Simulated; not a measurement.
# MgCdTeS: a trial structure relaxed, part 2 of 2

Where does this trial cell of MgCdTeS go when cell and atoms are let free?

DFT PBE, scalar-relativistic, plane waves, PAW.

## 4. Relaxation on the finer mesh

The end of the coarse run is made exact in the group found at a tolerance of 0.06 Å and reduced to its primitive cell.

The input, input.yaml:

```yaml
crystal:
  lattice:
    - [4.1095208149, 0.0, 0.0]
    - [0.0, 4.1095208149, 0.0]
    - [0.0, 0.0, 15.1617351043]
  atoms:
    - { symbol: Mg, position: [0.0, 0.5, 0.9302761647] }
    - { symbol: Mg, position: [0.5, 0.0, 0.0697238353] }
    - { symbol: Cd, position: [0.0, 0.0, 0.5] }
    - { symbol: Cd, position: [0.5, 0.5, 0.5] }
    - { symbol: Te, position: [0.5, 0.0, 0.6324203484] }
    - { symbol: Te, position: [0.0, 0.5, 0.3675796516] }
    - { symbol: S, position: [0.0, 0.5, 0.0902314291] }
    - { symbol: S, position: [0.5, 0.0, 0.9097685709] }
basis:
  ecutwfc: 420
kpoints:
  mp_grid: { grid: [8, 8, 2] }
hamiltonian:
  xc: pbe
scf:
  occupations: { method: gaussian, width: 0.02 }
output:
  forces: true
  stress: true
  eigenvalues: true
relax:
  adjacent_minimum: "off"
  f_tol: 0.01
  max_steps: 80
  cell: { stress_tol: 0.05 }
```

Started as:

```console
$ dft run input.yaml --threads 1 --pin off --max-ram 2560MiB --backend cpu --events-out ev --progress --plain --runs-dir out
```

The program printed:

```text
Warning: RAYON_NUM_THREADS=1 ignored (pool sized by the plan → 1); use --threads N
[... 11 set-up lines as earlier in the session ...]
Crystal: 8 atoms, lattice volume = 256.054 Å³
Basis set: ecut = 420 eV, 4995 PW (Γ), exchange–correlation on 60×60×216 points (8 copies of the dense FFT grid, shifted against one another)
Bands: 63, of which v1, the nominal top of the filled ones, is band 52 counted from 1 (51 counted from 0)
[... 1 set-up line as earlier in the session ...]
Space group: P4/nmm (ITA 129), of the structure as read, at distance tolerance 6.4e-5 Å
k-points: 30 of 128
[... 12 set-up lines as earlier in the session ...]
SCF iter   1: F=—  HF=-36125.009580 eV  |F-HF|=—  |Δ(HF+E_count)|=         —  Δρ=1.75e-3  dr2=3.49e-2  ethr=1.77e-3  ⟨swp⟩=9.0  Hψ=8012  notcnv=0  defer=7
preconditioner: auto → Resta (q_TF=auto, 2.348 Å⁻¹)  ε∞=3.7  [insulator: Δε(μ)=0.778 eV  Ē_g=10.237 eV  σ=0.020 eV  W_gap=1.00  n_scr=66 (ndim 8)  ℏωp=16.7 eV  f_vac=0.221  D(μ)=0.00/eV (n_scr^D=0)  ε∞_Penn≈3.7]
SCF iter   2: F=—  HF=-36125.008924 eV  |F-HF|=—  |Δ(HF+E_count)|=   6.56e-4  Δρ=6.89e-4  dr2=4.29e-3  ethr=3.35e-5  ⟨swp⟩=3.0  Hψ=3357  notcnv=0  defer=163
SCF iter   3: F=—  HF=-36125.008769 eV  |F-HF|=—  |Δ(HF+E_count)|=   1.55e-4  Δρ=4.33e-4  dr2=1.84e-3  ethr=4.12e-6  ⟨swp⟩=2.0  Hψ=2443  notcnv=0  defer=163
SCF iter   4: F=—  HF=-36125.008595 eV  |F-HF|=—  |Δ(HF+E_count)|=   1.74e-4  Δρ=2.11e-4  dr2=2.32e-4  ethr=1.77e-6  ⟨swp⟩=2.0  Hψ=2276  notcnv=0  defer=163
SCF iter   5: F=—  HF=-36125.008522 eV  |F-HF|=—  |Δ(HF+E_count)|=   7.27e-5  Δρ=7.61e-5  dr2=4.04e-5  ethr=2.23e-7  ⟨swp⟩=2.2  Hψ=2688  notcnv=0  defer=163
SCF iter   6: F=—  HF=-36125.008936 eV  |F-HF|=—  |Δ(HF+E_count)|=   4.14e-4  Δρ=2.04e-5  dr2=1.98e-6  ethr=3.88e-8  ⟨swp⟩=2.0  Hψ=2367  notcnv=0  defer=163
SCF iter   7: F=—  HF=-36125.008940 eV  |F-HF|=—  |Δ(HF+E_count)|=   4.27e-6  Δρ=7.89e-6  dr2=2.90e-7  ethr=1.90e-9  ⟨swp⟩=2.0  Hψ=2588  notcnv=0  defer=163
SCF iter   8: F=-36125.008940 eV  HF=-36125.008940 eV  |F-HF|=2.70e-9  |Δ(HF+E_count)|=   3.62e-7  Δρ=2.13e-6  dr2=1.42e-8  ethr=9.62e-11  ⟨swp⟩=12.2  Hψ=8998  notcnv=0
SCF 1 converged in 8 iterations: F = -36125.008940 eV  dr2 = 1.42e-8
relax step   1: F+E_penalty+E_count = -36125.00894036 eV  Δ(F+E_penalty+E_count) = +0.000e0 eV  max|allowed force component| = 1.337e-2 eV/Å  Δτ_max = 0.0000 Å  P = -0.164 GPa  Ω = 256.054 Å³  (8 SCF iters, dr2 threshold 1.00e-7 eV, accepted)
Crystal: 8 atoms, lattice volume = 253.272 Å³
Basis set: ecut = 420 eV, 4963 PW (Γ), exchange–correlation on 60×60×216 points (8 copies of the dense FFT grid, shifted against one another)
Initial density: handed on by an earlier stage of this run
Initial wavefunctions: those handed on with the density
iter 1 solved again at ethr=2.70e-6 eV; its pass at ethr=3.10e-3 eV (dr2=2.80e-3 eV) is discarded
SCF iter   1: F=—  HF=-36125.010047 eV  |F-HF|=—  |Δ(HF+E_count)|=         —  Δρ=7.39e-4  dr2=2.93e-3  ethr=2.70e-6  ⟨swp⟩=2.9  Hψ=8868  notcnv=0
preconditioner: auto → Resta (q_TF=auto, 2.352 Å⁻¹)  ε∞=3.7  [insulator: Δε(μ)=0.647 eV  Ē_g=10.269 eV  σ=0.020 eV  W_gap=1.00  n_scr=66 (ndim 8)  ℏωp=16.8 eV  f_vac=0.218  D(μ)=0.00/eV (n_scr^D=0)  ε∞_Penn≈3.7]
SCF iter   2: F=—  HF=-36125.009620 eV  |F-HF|=—  |Δ(HF+E_count)|=   4.27e-4  Δρ=3.83e-4  dr2=3.98e-4  ethr=2.70e-6  ⟨swp⟩=2.0  Hψ=2217  notcnv=0
SCF iter   3: F=—  HF=-36125.009615 eV  |F-HF|=—  |Δ(HF+E_count)|=   5.51e-6  Δρ=1.37e-4  dr2=9.06e-5  ethr=3.83e-7  ⟨swp⟩=2.2  Hψ=2515  notcnv=0
SCF iter   4: F=—  HF=-36125.010010 eV  |F-HF|=—  |Δ(HF+E_count)|=   3.95e-4  Δρ=4.03e-5  dr2=9.87e-6  ethr=8.71e-8  ⟨swp⟩=2.0  Hψ=2630  notcnv=0
SCF iter   5: F=—  HF=-36125.010009 eV  |F-HF|=—  |Δ(HF+E_count)|=   8.15e-7  Δρ=2.05e-5  dr2=2.00e-6  ethr=9.49e-9  ⟨swp⟩=2.0  Hψ=2816  notcnv=0
SCF iter   6: F=—  HF=-36125.010009 eV  |F-HF|=—  |Δ(HF+E_count)|=   4.36e-9  Δρ=8.16e-6  dr2=2.18e-7  ethr=1.92e-9  ⟨swp⟩=2.0  Hψ=3018  notcnv=0
SCF iter   7: F=-36125.010009 eV  HF=-36125.010009 eV  |F-HF|=2.28e-8  |Δ(HF+E_count)|=   4.61e-8  Δρ=1.99e-6  dr2=2.34e-8  ethr=2.07e-10  ⟨swp⟩=7.3  Hψ=7814  notcnv=0
SCF 2 converged in 7 iterations: F = -36125.010009 eV  dr2 = 2.34e-8
relax step   2: F+E_penalty+E_count = -36125.01000928 eV  Δ(F+E_penalty+E_count) = -1.069e-3 eV  max|allowed force component| = 7.099e-2 eV/Å  Δτ_max = 0.0131 Å  P = +0.096 GPa  Ω = 253.272 Å³  energy of the carried Pulay correction = +3.567e-4 eV  (7 SCF iters, dr2 threshold 2.16e-7 eV, accepted)
Crystal: 8 atoms, lattice volume = 254.233 Å³
iter 1 solved again at ethr=8.80e-7 eV; its pass at ethr=3.10e-3 eV (dr2=9.15e-4 eV) is discarded
SCF iter   1: F=—  HF=-36125.011301 eV  |F-HF|=—  |Δ(HF+E_count)|=         —  Δρ=6.22e-4  dr2=9.30e-4  ethr=8.80e-7  ⟨swp⟩=3.0  Hψ=8627  notcnv=0
preconditioner: auto → Resta (q_TF=auto, 2.351 Å⁻¹)  ε∞=3.7  [insulator: Δε(μ)=0.605 eV  Ē_g=10.243 eV  σ=0.020 eV  W_gap=1.00  n_scr=66 (ndim 8)  ℏωp=16.8 eV  f_vac=0.219  D(μ)=0.00/eV (n_scr^D=0)  ε∞_Penn≈3.7]
SCF iter   2: F=—  HF=-36125.011214 eV  |F-HF|=—  |Δ(HF+E_count)|=   8.75e-5  Δρ=3.16e-4  dr2=1.71e-4  ethr=8.80e-7  ⟨swp⟩=2.0  Hψ=2188  notcnv=0
SCF iter   3: F=—  HF=-36125.011613 eV  |F-HF|=—  |Δ(HF+E_count)|=   4.00e-4  Δρ=8.07e-5  dr2=3.04e-5  ethr=1.65e-7  ⟨swp⟩=2.0  Hψ=3114  notcnv=0
SCF iter   4: F=—  HF=-36125.011619 eV  |F-HF|=—  |Δ(HF+E_count)|=   5.64e-6  Δρ=2.64e-5  dr2=5.51e-6  ethr=2.92e-8  ⟨swp⟩=2.1  Hψ=2291  notcnv=0
SCF iter   5: F=—  HF=-36125.011619 eV  |F-HF|=—  |Δ(HF+E_count)|=   1.54e-7  Δρ=1.20e-5  dr2=8.21e-7  ethr=5.30e-9  ⟨swp⟩=2.0  Hψ=2545  notcnv=0
SCF iter   6: F=-36125.011619 eV  HF=-36125.011619 eV  |F-HF|=1.87e-8  |Δ(HF+E_count)|=   1.89e-7  Δρ=7.01e-6  dr2=1.28e-7  ethr=3.03e-10  ⟨swp⟩=8.2  Hψ=8661  notcnv=0
SCF 3 converged in 6 iterations: F = -36125.011619 eV  dr2 = 1.28e-7
relax step   3: F+E_penalty+E_count = -36125.01161941 eV  Δ(F+E_penalty+E_count) = -1.610e-3 eV  max|allowed force component| = 1.002e-2 eV/Å  Δτ_max = 0.0133 Å  P = +0.026 GPa  Ω = 254.233 Å³  energy of the carried Pulay correction = +2.330e-4 eV  (6 SCF iters, dr2 threshold 3.15e-7 eV, accepted)
[... 11 lines left out ...]
relax step   4: F+E_penalty+E_count = -36125.01164153 eV  Δ(F+E_penalty+E_count) = -2.212e-5 eV  max|allowed force component| = 1.266e-3 eV/Å  Δτ_max = 0.0019 Å  P = +0.006 GPa  Ω = 254.526 Å³  energy of the carried Pulay correction = +1.954e-4 eV  (6 SCF iters, dr2 threshold 8.98e-9 eV, accepted)
[... 12 lines left out ...]
relax step   5: F+E_penalty+E_count = -36125.01163331 eV  Δ(F+E_penalty+E_count) = +8.224e-6 eV  max|allowed force component| = 7.210e-3 eV/Å  Δτ_max = 0.0056 Å  P = -0.005 GPa  Ω = 255.213 Å³  energy of the carried Pulay correction = +1.073e-4 eV  (8 SCF iters, accepted)
[... 13 lines left out ...]
relax step   6: F+E_penalty+E_count = -36125.01159213 eV  Δ(F+E_penalty+E_count) = +4.118e-5 eV  max|allowed force component| = 6.143e-3 eV/Å  Δτ_max = 0.0050 Å  P = -0.006 GPa  Ω = 255.844 Å³  energy of the carried Pulay correction = +2.671e-5 eV  (8 SCF iters, accepted)
Initial wavefunctions: pseudopotential atomic-orbital guess (no wavefunctions were taken with the density)
iter 1 solved again at ethr=2.25e-6 eV; its pass at ethr=3.10e-3 eV (dr2=2.34e-3 eV) is discarded
SCF iter   1: F=—  HF=-36125.010782 eV  |F-HF|=—  |Δ(HF+E_count)|=         —  Δρ=4.57e-5  dr2=2.11e-7  ethr=2.25e-6  ⟨swp⟩=3.6  Hψ=12382  notcnv=0  defer=1
eigensolver tolerance schedule: the retry pair's looser diagonalisation over-reported the residual by 11086.41 of it (diagonalisation noise at an unbounded share of the residual, at the tolerance the schedule requests for it); recorded, not acted on — ethr = c·dr2/N_el stays at c = 1.0e-1
preconditioner: auto → Resta (q_TF=auto, 2.348 Å⁻¹)  ε∞=3.7  [insulator: Δε(μ)=0.641 eV  Ē_g=10.249 eV  σ=0.020 eV  W_gap=1.00  n_scr=66 (ndim 8)  ℏωp=16.7 eV  f_vac=0.224  D(μ)=0.00/eV (n_scr^D=0)  ε∞_Penn≈3.7]
SCF iter   2: F=—  HF=-36125.011465 eV  |F-HF|=—  |Δ(HF+E_count)|=   6.82e-4  Δρ=2.30e-5  dr2=5.47e-8  ethr=2.03e-10  ⟨swp⟩=3.1  Hψ=4902  notcnv=0
SCF iter   3: F=—  HF=-36125.011557 eV  |F-HF|=—  |Δ(HF+E_count)|=   9.27e-5  Δρ=1.09e-5  dr2=1.15e-8  ethr=5.26e-11  ⟨swp⟩=2.0  Hψ=3150  notcnv=0
SCF iter   4: F=—  HF=-36125.011586 eV  |F-HF|=—  |Δ(HF+E_count)|=   2.84e-5  Δρ=3.86e-7  dr2=2.97e-10  ethr=1.10e-11  ⟨swp⟩=2.5  Hψ=3189  notcnv=0
SCF iter   5: F=-36125.011586 eV  HF=-36125.011586 eV  |F-HF|=7.28e-10  |Δ(HF+E_count)|=   2.17e-8  Δρ=1.08e-7  dr2=4.78e-11  ethr=1.00e-12  ⟨swp⟩=6.4  Hψ=7123  notcnv=0
SCF 7 converged in 5 iterations: F = -36125.011586 eV  dr2 = 4.78e-11
relax step   7: F+E_penalty+E_count = -36125.01158575 eV  Δ(F+E_penalty+E_count) = +6.383e-6 eV  max|allowed force component| = 6.148e-3 eV/Å  Δτ_max = 0.0000 Å  P = -0.006 GPa  Ω = 255.844 Å³  stress off target by 1.57e-2 GPa  SCF on the basis re-selected at this cell (its energy is not comparable with the rows above)  (5 SCF iters)
basis re-selected at this cell: Δ(F+E_penalty+E_count) = +6.383e-6 eV, ΔP = -0.000 GPa vs the last step (what re-selecting the basis moved, of the pressure what is left beyond the Pulay correction that the steps carried, after the strain that the cell walked since its last selection, with what the two solves' SCF thresholds leave and, on support functions, any second-order correction that the steps lacked; it is no measure of the basis error at this ecutwfc). This SCF's stress stands 1.57e-2 GPa from its target on what of the cell is left free (relax.cell.stress_tol is 5.00e-2 GPa) and its largest allowed force component is 6.15e-3 eV/Å (relax.f_tol is 1.00e-2 eV/Å): within both
SCF converged after 5 iterations
Free energy (F): -36125.011586 eV
Harris-Foulkes:  -36125.011586 eV  (|F-HF|=7.28e-10)
Internal energy: -36125.011586 eV  (E = F + TS)
E sigma→0 (E₀):  -36125.011586 eV
Fermi energy:    5.853580 eV
--- Per-component energies (eV) ---
  E_band       = -2497.318388
  E_kinetic    = 1733.544650
  E_local      = -26805.114076  (includes V_loc(G=0)·N_el)
  E_nonlocal   = -307.674883
  E_hartree    = 12844.918013
  E_xc         = -854.189721
  E_vxc        = -901.011828  (∫ρ·V_xc dr)
  E_paw        = -19276.564993  (= ΣΔE_a)
  E_vpaw       = -1906.899012  (= ΣTr[D̂ρ^β])
  E_aug_tail   = -0.000300  (compensation charges beyond the density's cutoff)
  E_ewald      = -3459.930275
  E_smearing   = -0.000000  (= −TS)
  E_closure    = -0.000000  (closes the sum)
  Σ components = -36125.011586   (vs F -36125.011586, Δ=0.00e0)
--- Forces (eV/Å), atoms counted from 1 ---
  atom   1  Mg     0.00000000     0.00000000     0.00525444
  atom   2  Mg     0.00000000     0.00000000    -0.00525444
  atom   3  Cd     0.00000000     0.00000000    -0.00000000
  atom   4  Cd     0.00000000     0.00000000     0.00000000
  atom   5  Te     0.00000000     0.00000000    -0.00136459
  atom   6  Te     0.00000000     0.00000000     0.00136459
  atom   7  S      0.00000000     0.00000000    -0.00614801
  atom   8  S      0.00000000     0.00000000     0.00614801
  max |Σ_I F_I| component: 1.62e-27 eV/Å
--- Stress (GPa, compression-positive) ---
       -0.001812       0.000000       0.000000
        0.000000      -0.001812       0.000000
        0.000000       0.000000      -0.015672
  P = ⅓ Tr σ = -0.0064 GPa (-0.064 kbar)
--- Band table (eV; the first three rows and the last of 30) ---
  k-point 0: bands = ["-97.4901", "-97.4835", "-71.0952", "-71.0949", "-58.6001", "-58.6001", "-58.5519", "-58.5519", "-58.5000", "-58.4914", "-37.8491", "-37.8468", "-37.8461", "-37.8461", "-37.8440", "-37.8440", "-30.9882", "-30.9881", "-30.9615", "-30.9615", "-30.9614", "-30.9614", "-30.8699", "-30.8696", "-30.8630", "-30.8630", "-6.8442", "-6.3414", "-6.2114", "-5.9296", "-4.4931", "-4.0697", "-3.9496", "-3.8260", "-3.8260", "-3.1388", "-3.1388", "-3.0489", "-2.8924", "-2.4230", "0.1918", "2.0852", "3.0091", "3.3253", "3.3253", "3.7350", "4.0013", "4.0013", "4.1631", "4.1631", "5.4814", "5.4814", "6.1735", "7.2509", "7.2560", "8.1912", "8.5792", "9.5159", "9.6160", "9.6160", "9.9934", "10.3144", "11.3152"]
  k-point 1: bands = ["-97.4901", "-97.4835", "-71.0952", "-71.0949", "-58.6001", "-58.6001", "-58.5519", "-58.5519", "-58.5000", "-58.4914", "-37.8491", "-37.8468", "-37.8461", "-37.8461", "-37.8440", "-37.8440", "-30.9882", "-30.9881", "-30.9615", "-30.9615", "-30.9614", "-30.9614", "-30.8699", "-30.8696", "-30.8630", "-30.8630", "-6.8438", "-6.3472", "-6.2038", "-5.9317", "-4.4931", "-4.0697", "-3.9498", "-3.8260", "-3.8260", "-3.1388", "-3.1388", "-3.0489", "-2.8924", "-2.4230", "0.1972", "2.0220", "3.3077", "3.3256", "3.3256", "3.4546", "3.9966", "3.9966", "4.1680", "4.1680", "5.4804", "5.4804", "6.4046", "6.9576", "7.2745", "8.1914", "8.6129", "9.5106", "9.6182", "9.6182", "10.0035", "10.6235", "11.2224"]
  k-point 2: bands = ["-97.4898", "-97.4837", "-71.0952", "-71.0949", "-58.5984", "-58.5983", "-58.5538", "-58.5537", "-58.4997", "-58.4917", "-37.8491", "-37.8472", "-37.8460", "-37.8458", "-37.8441", "-37.8441", "-30.9880", "-30.9880", "-30.9616", "-30.9615", "-30.9615", "-30.9614", "-30.8696", "-30.8693", "-30.8631", "-30.8630", "-6.7918", "-6.2757", "-6.1986", "-5.9001", "-4.4362", "-4.0162", "-3.9219", "-3.7993", "-3.7899", "-3.1656", "-3.1037", "-3.0756", "-2.9338", "-2.5378", "0.2216", "2.0824", "2.5852", "3.1949", "3.3581", "3.3840", "3.7198", "3.9287", "4.1416", "4.1716", "4.8103", "5.5010", "6.6979", "7.4496", "7.5553", "8.1587", "8.9616", "9.6201", "9.7452", "9.8597", "10.3909", "10.6264", "11.1211"]
  k-point 29: bands = ["-97.4868", "-97.4868", "-71.0950", "-71.0950", "-58.6047", "-58.6047", "-58.5480", "-58.5480", "-58.4956", "-58.4956", "-37.8479", "-37.8479", "-37.8469", "-37.8469", "-37.8443", "-37.8443", "-30.9866", "-30.9866", "-30.9623", "-30.9623", "-30.9618", "-30.9618", "-30.8653", "-30.8653", "-30.8642", "-30.8642", "-6.0947", "-6.0947", "-5.6253", "-5.6253", "-4.1522", "-4.1522", "-3.4140", "-3.4140", "-3.1460", "-3.1460", "-3.0429", "-3.0429", "-3.0402", "-3.0402", "1.5894", "1.5894", "1.6664", "1.6664", "2.5607", "2.5607", "2.5985", "2.5985", "2.9453", "2.9453", "3.1640", "3.1640", "7.0236", "7.0236", "7.4233", "7.4233", "7.7299", "7.7299", "10.0014", "10.0014", "11.1136", "11.1136", "11.5339"]
--- Relaxed structure (6 steps of the walk, 6 accepted, 1 SCFs on fresh bases) ---
  F+E_penalty+E_count = -36125.01158575 eV   max|allowed force component| = 6.148e-3 eV/Å   (the final SCF, on the basis selected at the relaxed cell)
  cell:  # Å, volume = 255.8444 Å³
    - [4.090371417335768, 1.9474871686496977e-36, 0.0]
    - [1.9474871686496977e-36, 4.090371417335768, 0.0]
    - [0.0, 0.0, 15.29151275835597]
  atoms:
    - { symbol: Mg, position: [3.3395369348394846e-36, 0.5, 0.9306718156566024] }
    - { symbol: Mg, position: [0.5, 4.605271490442459e-37, 0.06932818434339748] }
    - { symbol: Cd, position: [3.3624202714379565e-36, 1.1012605738014573e-36, 0.49999999999999994] }
    - { symbol: Cd, position: [0.5, 0.5, 0.49999999999999994] }
    - { symbol: Te, position: [0.5, 7.008021833282001e-37, 0.6319043213736817] }
    - { symbol: Te, position: [8.030620937526211e-36, 0.5, 0.3680956786263185] }
    - { symbol: S, position: [-1.47154156413548e-35, 0.5, 0.08970624325754074] }
    - { symbol: S, position: [0.5, 8.953105444152108e-37, 0.9102937567424592] }
```

Wall time 77 s (1 thread of AMD EPYC 9R45 (Zen 5), shared host); peak memory 0.78 GiB.

The steps of the relaxation:

| step | E - E(step 1) (eV/cell) | largest force component (eV/Å) | pressure (GPa) | volume (Å³) |
| --- | --- | --- | --- | --- |
| 1 | 0.0000 | 0.0134 | -0.16 | 256.05 |
| 2 | -0.0011 | 0.0710 | 0.10 | 253.27 |
| 3 | -0.0027 | 0.0100 | 0.03 | 254.23 |
| 4 | -0.0027 | 0.0013 | 0.01 | 254.53 |
| 5 | -0.0027 | 0.0072 | 0.00 | 255.21 |
| 6 | -0.0027 | 0.0061 | -0.01 | 255.84 |
| 7 | -0.0026 | 0.0061 | -0.01 | 255.84 |

Step 1 is the start. Step 7 repeats the geometry before it on a plane-wave basis chosen anew for that cell, so its energy need not be comparable with the rows above.

|  | before | after | change |
| --- | --- | --- | --- |
| a (Å) | 4.110 | 4.090 | -0.5 % |
| b (Å) | 4.110 | 4.090 | -0.5 % |
| c (Å) | 15.162 | 15.292 | +0.9 % |
| volume (Å³/atom) | 32.01 | 31.98 | -0.1 % |
| shortest distance (Å) | 2.425 | 2.432 | +0.3 % |
| space group (0.01 Å) | P4/nmm | P4/nmm | same |

Forces and stress were held to the start's 16 operations: a distortion of lower symmetry was not tested.

## 5. Changing settings: xc_grid 3, n_extra_bands 2

The input, input.yaml:

```yaml
crystal:
  lattice:
    - [4.0903714173, 0.0, 0.0]
    - [0.0, 4.0903714173, 0.0]
    - [0.0, 0.0, 15.2915127584]
  atoms:
    - { symbol: Mg, position: [0.0, 0.5, 0.9306718157] }
    - { symbol: Mg, position: [0.5, 0.0, 0.0693281843] }
    - { symbol: Cd, position: [0.0, 0.0, 0.5] }
    - { symbol: Cd, position: [0.5, 0.5, 0.5] }
    - { symbol: Te, position: [0.5, 0.0, 0.6319043214] }
    - { symbol: Te, position: [0.0, 0.5, 0.3680956786] }
    - { symbol: S, position: [0.0, 0.5, 0.0897062433] }
    - { symbol: S, position: [0.5, 0.0, 0.9102937567] }
basis:
  ecutwfc: 420
  xc_grid: 3
kpoints:
  mp_grid: { grid: [8, 8, 2] }
hamiltonian:
  xc: pbe
scf:
  occupations: { method: gaussian, width: 0.02 }
  n_extra_bands: 2
output:
  forces: true
  eigenvalues: true
  stress: true
```

Started as:

```console
$ dft run input.yaml --threads 1 --pin off --max-ram 2560MiB --backend cpu --events-out ev --progress --plain --runs-dir out
```

The program printed, cut to the lines that bear on the results:

```text
Warning: RAYON_NUM_THREADS=1 ignored (pool sized by the plan → 1); use --threads N
scf.n_extra_bands = 2 over 52 filled bands (N_el = 104.0): the run solves 54 bands
[...]
[... 6 set-up lines as earlier in the session ...]
[...]
Crystal: 8 atoms, lattice volume = 255.844 Å³
Basis set: ecut = 420 eV, 5003 PW (Γ), exchange–correlation on 90×90×324 points (27 copies of the dense FFT grid, shifted against one another)
Bands: 54, of which v1, the nominal top of the filled ones, is band 52 counted from 1 (51 counted from 0)
[... 1 set-up line as earlier in the session ...]
[...]
SCF iter   8: F=-36125.011607 eV  HF=-36125.011607 eV  |F-HF|=5.05e-8  |Δ(HF+E_count)|=   6.84e-7  Δρ=2.34e-6  dr2=3.16e-8  ethr=9.62e-11  ⟨swp⟩=6.4  Hψ=7211  notcnv=0
[...]
SCF converged after 8 iterations
Free energy (F): -36125.011607 eV
[...]
E sigma→0 (E₀):  -36125.011607 eV
Fermi energy:    5.853592 eV
[...]
--- Forces (eV/Å), atoms counted from 1 ---
  atom   1  Mg    -0.00000000     0.00000000     0.00528116
  atom   2  Mg     0.00000000     0.00000000    -0.00528116
  atom   3  Cd     0.00000000     0.00000000     0.00000000
  atom   4  Cd    -0.00000000     0.00000000    -0.00000000
  atom   5  Te    -0.00000000     0.00000000    -0.00136316
  atom   6  Te     0.00000000     0.00000000     0.00136316
  atom   7  S      0.00000000     0.00000000    -0.00615057
  atom   8  S     -0.00000000     0.00000000     0.00615057
[...]
--- Stress (GPa, compression-positive) ---
       -0.001784       0.000000      -0.000000
        0.000000      -0.001784      -0.000000
       -0.000000      -0.000000      -0.015651
  P = ⅓ Tr σ = -0.0064 GPa (-0.064 kbar)
--- Band table (eV; the first three rows and the last of 30) ---
[...]
```

Run time: 8.9 s. Hardware: 1 thread of AMD EPYC 9R45 (Zen 5), shared host; peak memory 0.77 GiB.

| run | ending | energy change | pressure (GPa) | gap (eV) | force (eV/Å) | cycles | time |
| --- | --- | --- | --- | --- | --- | --- | --- |
| step 4 | converged | 0 | 0.0 | 0.64 | 0.01 | - | 77 s |
| variant | converged | 0.0 meV/atom | 0.0 | 0.64 | 0.01 | 8 | 8.9 s |

Changing the numerical grids and band count hardly moves the energy: 0.0 meV/atom.

## 6. Outcome

What follows sums up all 2 parts. Changes of volume or cell count from the first structure of part 1.

| quantity | value |
| --- | --- |
| symmetry at the end (tolerance 0.02 Å) | space group P4/nmm (No. 129) |
| conventional cell | a = 4.090 Å, b = 4.090 Å, c = 15.292 Å, α = 90.00°, β = 90.00°, γ = 90.00° |
| volume | 31.98 Å³/atom |
| energy over the elements | -0.56 eV/atom |
| gap on the mesh | 0.64 eV |

In words: The space group P4/nmm (No. 129) is kept, and the volume per atom grows by 51.2 % from the first guess. A negative formation energy is needed for stability but isn't enough; other structures and compounds were not set against it here. No finished test with a distortion of lower symmetry is shown, so the end may be a saddle point. Spin-orbit coupling is left out, which matters for the bands of Te. Layers here are held mostly by dispersion, which this level lacks, so their spacing and the stiffness across them are unreliable there. Where forces pass 15 eV/Å atoms stand far too close, the PAW spheres overlap strongly and those numbers are rough.
